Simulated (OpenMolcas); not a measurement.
# C7H3F5 (2,3,4,5,6-pentafluorotoluene): RI-MP2/ANO-RCC-VDZP (DKH2, RICD fitting)

Aim: the energy of C7H3F5 (2,3,4,5,6-pentafluorotoluene). 

Program for the calculation: OpenMolcas 26.06.

3 further runs of the same task are left out: 3 set aside as unsound or not needed.

## Step 1: The system as given

C7H3F5: 15 atoms, total charge 0, spin state singlet. As SMILES, `Cc1c(F)c(F)c(F)c(F)c1F`. The shape is that of a GFN2-xTB optimisation.

Bond lengths: C1–C2 1.494 Å, C2–C3 1.392 Å, C3–F4 1.338 Å, C3–C5 1.391 Å, C5–F6 1.334 Å, C5–C7 1.391 Å, C7–F8 1.333 Å, C7–C9 1.391 Å, C9–F10 1.334 Å, C2–C11 1.392 Å, C9–C11 1.391 Å, C11–F12 1.338 Å, C1–H13 1.090 Å, C1–H14 1.087 Å, C1–H15 1.087 Å. Some angles: C1–C2–C3 121.5°, C1–C2–C11 121.5°, C3–C2–C11 117.0°, C2–C3–F4 119.0°, C2–C3–C5 122.1°, F4–C3–C5 118.8°, C3–C5–F6 120.4°, C3–C5–C7 119.6°, F6–C5–C7 120.0°, C5–C7–F8 120.2°.

## Step 2: A single-point energy at RI-MP2/ANO-RCC-VDZP (DKH2, RICD fitting)

File job.input:

```
&GATEWAY
COORD
15
bohr
C     -2.19812943    -3.37433276    -1.32885541
C     -0.72769574    -1.12661692    -0.45746490
C     -1.63948859     1.31918001    -0.77663964
F     -3.87208662     1.65834806    -1.91523743
C     -0.30143021     3.42732068     0.04251884
F     -1.23538956     5.74389814    -0.30023969
C      2.02542736     3.10967662     1.22518504
F      3.32790219     5.11426030     2.02075973
C      2.98370748     0.68538477     1.57023013
F      5.21488821     0.36074872     2.69951156
C      1.60288460    -1.38766369     0.73249564
F      2.55232080    -3.70628205     1.07570770
H     -3.43537092    -4.02817800     0.18254754
H     -0.93065232    -4.91145489    -1.82619353
H     -3.36690614    -2.88425119    -2.94432558
BASIS
ANO-RCC-VDZP
GROUP
NoSym
RICD
&SEWARD
&SCF
PRORBITALS
0
&MBPT2
FROZEN
14
```

Command:

```console
$ export MOLCAS_MEM=1860
$ pymolcas job.input > job.log
```

The log of the run:

```text
--- Start Module: gateway ---
[...]
--- Stop Module: gateway /rc=_RC_ALL_IS_WELL_ ---
[...]
      Basis functions          183
[...]
--- Start Module: scf ---
[...]
       Convergence after  11 Iterations
[...]
::    Total SCF energy                               -764.7717839099
[...]
      Total spin, S                                     0.0000000000
[...]
      Total electronic charge=   90.000000
      Total            charge=   -0.000000
[...]
      Dipole Moment (debye):
      Origin of the operator (angstrom)=    0.3690    0.5645    0.2195
                   X= -1.4181E+00               Y= -2.1672E+00               Z= -8.4109E-01           Total=  2.7231E+00
      Quadrupole Moment (debye*angstrom):
[...]
--- Stop Module: scf /rc=_RC_ALL_IS_WELL_ ---
[...]
--- Start Module: mbpt2 ---
[...]
WARNING!
Default frozen orbitals as non valence orbitals is overwritten by user input.
Default values:  12
[...]
       Reference weight ( Cref**2 )         =        0.65454
::    Total MBPT2 energy                             -766.5195055245
[...]
--- Stop Module: mbpt2 /rc=_RC_ALL_IS_WELL_ ---
[...]
```

It took 39 s on 1 thread of Arm Neoverse V1, shared host; peak memory 0.17 GiB.

## Step 3: What came out

Level: RI-MP2/ANO-RCC-VDZP (DKH2, RICD fitting), 14 core and valence orbitals frozen.

| quantity | value |
| --- | --- |
| total energy | -766.51951 Eh |
| dipole moment (mean-field density) | 2.72 D |
| HOMO energy (Hartree–Fock orbitals) | -10.29 eV |
| LUMO energy (Hartree–Fock orbitals) | 2.14 eV |
| HOMO–LUMO gap (Hartree–Fock orbitals) | 12.43 eV |
| correlation energy (14 orbitals frozen) | -1747.7 mEh |
